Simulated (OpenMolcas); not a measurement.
# F: a chain of runs

Wanted: a series of 9 runs (UHF/def2-TZVPP, CASSCF(7,4)/def2-TZVPP, CASPT2(7,4)/def2-TZVPP, CASPT2[IPEA 0](7,4)/def2-TZVPP, SC-NEVPT2(7,4)/def2-TZVPP, PC-NEVPT2(7,4)/def2-TZVPP, MC-PDFT[tPBE](7,4)/def2-TZVPP, MC-PDFT[ftPBE](7,4)/def2-TZVPP, and more) of F. 

Program for the calculation: OpenMolcas 26.06.

52 further runs of the same task are left out: 52 set aside as unsound or not needed.

### 1 The energy at UHF/def2-TZVPP (run 1)

coord.xyz

```xyz
1

F      0.000000     0.000000     0.000000
```

step1.input

```
&GATEWAY
BASLIB=$CurrDir
COORD=coord.xyz
BASIS=def2-TZVPP
GROUP=NoSym
&SEWARD
&SCF
UHF
SPIN=2
PRORBITALS=1
```

The basis set def2-TZVPP is read from a file made from the Basis Set Exchange's data (not shown).

Started as:

```
$ export MOLCAS_MEM=1860
$ pymolcas step1.input > step1.log
```

What it wrote:

```text
--- Start Module: gateway ---
[...]
--- Stop Module: gateway /rc=_RC_ALL_IS_WELL_ ---
--- Start Module: seward ---
[...]
      Basis functions           31
--- Stop Module: seward /rc=_RC_ALL_IS_WELL_ ---
--- Start Module: scf ---
[...]
       Convergence after   9 Iterations
[...]
::    Total SCF energy                                -99.4117985004
[...]
      Total spin, S                                     0.5018373829
[...]
      Total electronic charge=    9.000000
      Total            charge=   -0.000000
[...]
      Dipole Moment (debye):
      Origin of the operator (angstrom)=    0.0000    0.0000    0.0000
                   X=  5.7838E-16               Y= -6.6345E-18               Z=  5.9040E-17           Total=  5.8143E-16
      Quadrupole Moment (debye*angstrom):
[...]
--- Stop Module: scf /rc=_RC_ALL_IS_WELL_ ---
[...]
```

Wall time 1.6 s (1 thread of Arm Neoverse V1, shared host); peak memory 0.37 GiB.

### 2 The F atom: the energy at CASSCF(7,4)/def2-TZVPP (run 2)

coord.xyz is that of step 1.

step2.input

```
>>> EXPORT MOLCAS_PRINT=2

&GATEWAY
  BasLib
  $CurrDir
  Coord
  coord.xyz
  Basis
  def2-TZVPP
  Group
  NoSym

&SEWARD

&RASSCF
  FileOrb
  $CurrDir/step1.UnaOrb
  Spin
  2
  Nactel
  7 0 0
  Inactive
  1
  Ras2
  4
  OrbListing
  NoCore
```

The basis set def2-TZVPP is read from a file made from the Basis Set Exchange's data (not shown).

Started as:

```
$ export MOLCAS_MEM=1860
$ pymolcas step2.input > step2.log
```

What it wrote:

```text
--- Start Module: gateway ---
[...]
--- Stop Module: gateway /rc=_RC_ALL_IS_WELL_ ---
--- Start Module: seward ---
[...]
      Basis functions           31
--- Stop Module: seward /rc=_RC_ALL_IS_WELL_ ---
--- Start Module: rasscf ---
[...]
      Number of active orbitals                  4
[...]
      Spin quantum number                      0.5
[...]
      Active orbitals                            4
[...]
      Number of CSFs                             4
[...]
      Number of root(s) required                 1
[...]
      Convergence after  7 iterations
[...]
      printout of CI-coefficients larger than  0.05 for root  1
      energy=     -99.407167
      conf/sym  1111     Coeff  Weight
             1  222u   1.00000 1.00000
      Natural orbitals and occupation numbers for root  1
      sym 1:   2.000000   2.000000   2.000000   1.000000
      ************************************************************************************************************************
      *                                                    Final results                                                     *
[...]
::    RASSCF root number  1 Total energy:    -99.40716747
[...]
      Total electronic charge=    9.000000
      Total            charge=   -0.000000
[...]
      Dipole Moment (debye):
      Origin of the operator (angstrom)=    0.0000    0.0000    0.0000
                   X=  4.1457E-16               Y=  1.4308E-16               Z= -5.0657E-17           Total=  4.4149E-16
      Quadrupole Moment (debye*angstrom):
[...]
--- Stop Module: rasscf /rc=_RC_ALL_IS_WELL_ ---
[...]
```

It took 1.7 s on 1 thread of Arm Neoverse V1, shared host; peak memory 0.37 GiB.

Runs 3 to 8 aren't shown in full; the table further down has their settings and results.

### 3 The F atom: a single-point energy at MRCI(7,4)/def2-TZVPP (run 9)

coord.xyz is that of step 2.

step9.input

```
&GATEWAY
BasLib=$CurrDir
Coord=coord.xyz
Basis=def2-TZVPP
Group=NoSym
&SEWARD
&RASSCF
FileOrb=$CurrDir/step2.RasOrb
Spin=2
Nactel=7 0 0
Inactive=1
Ras2=4
OrbListing=NoCore
&MOTRA
LumOrb
Frozen=1
&GUGA
Electrons=7
Spin=2
Inactive=0
Active=4
CIAll=1
&MRCI
SDCI
```

The basis set def2-TZVPP is read from a file made from the Basis Set Exchange's data (not shown).

Started as:

```
$ export MOLCAS_MEM=1860
$ pymolcas step9.input > step9.log
```

What it wrote:

```text
--- Start Module: gateway ---
[...]
--- Stop Module: gateway /rc=_RC_ALL_IS_WELL_ ---
[...]
      Basis functions           31
[...]
      Number of active orbitals                  4
[...]
      Spin quantum number                      0.5
[...]
      Active orbitals                            4
[...]
      Number of CSFs                             4
[...]
      Number of root(s) required                 1
[...]
      Convergence after  4 iterations
[...]
      printout of CI-coefficients larger than  0.05 for root  1
      energy=     -99.407167
      conf/sym  1111     Coeff  Weight
             1  222u   1.00000 1.00000
      Natural orbitals and occupation numbers for root  1
      sym 1:   2.000000   2.000000   2.000000   1.000000
      ************************************************************************************************************************
      *                                                    Final results                                                     *
[...]
::    RASSCF root number  1 Total energy:    -99.40716747
[...]
      Dipole Moment (debye):
      Origin of the operator (angstrom)=    0.0000    0.0000    0.0000
                   X=  4.1457E-16               Y=  1.4308E-16               Z= -5.0658E-17           Total=  4.4149E-16
      Quadrupole Moment (debye*angstrom):
[...]
--- Start Module: guga ---
[...]
--- Stop Module: guga /rc=_RC_ALL_IS_WELL_ ---
[...]
       (But an ACPF correction will be computed)
       USE THE DEFAULT ACPF G-VALUE GFAC=  0.28571428571428570
[...]
                      CI ENERGY:   -99.61735510
[...]
                ACPF CORRECTION:    -0.00534925
[...]
      Total electronic charge=    9.000000
      Total            charge=    0.000000
[...]
     ACPF CORRECTION:     -0.00534925
[...]
  CI State   1     Total energy:    -99.61735510     QDav:     -0.00756598     QACPF:     -0.00534925
[...]
```

It took 1.9 s on 1 thread of Arm Neoverse V1, shared host; peak memory 0.37 GiB.

### 4 Overview of the runs

```csv
run,level,active rule,inactive,energy (Eh),dipole moment (D) of the reference,wall time
1,UHF/def2-TZVPP,–,–,-99.411799,0.00,1.6 s
2,"CASSCF(7,4)/def2-TZVPP",full valence,1,-99.407167,0.00,1.7 s
3,"CASPT2(7,4)/def2-TZVPP",full valence,1,-99.612787,0.00,1.8 s
4,"CASPT2[IPEA 0](7,4)/def2-TZVPP",full valence,1,-99.615198,0.00,1.8 s
5,"SC-NEVPT2(7,4)/def2-TZVPP",full valence,1,-99.589721,0.00,1.8 s
6,"PC-NEVPT2(7,4)/def2-TZVPP",full valence,1,-99.590107,0.00,1.8 s
7,"MC-PDFT[tPBE](7,4)/def2-TZVPP",full valence,1,-99.653978,0.00,1.9 s
8,"MC-PDFT[ftPBE](7,4)/def2-TZVPP",full valence,1,-99.684853,0.00,1.9 s
9,"MRCI(7,4)/def2-TZVPP",full valence,1,-99.617355,0.00,1.9 s
```

### 5 What came out

| quantity | value |
| --- | --- |
| F atom, run 9: total energy | -99.61736 Eh |
| F atom, run 9: dipole moment (CASSCF density) | 0.00 D |

What this shows: Active-space methods hold only the correlation inside their space unless a perturbation or CI step follows. All runs together took 16 s, the longest 1.9 s.
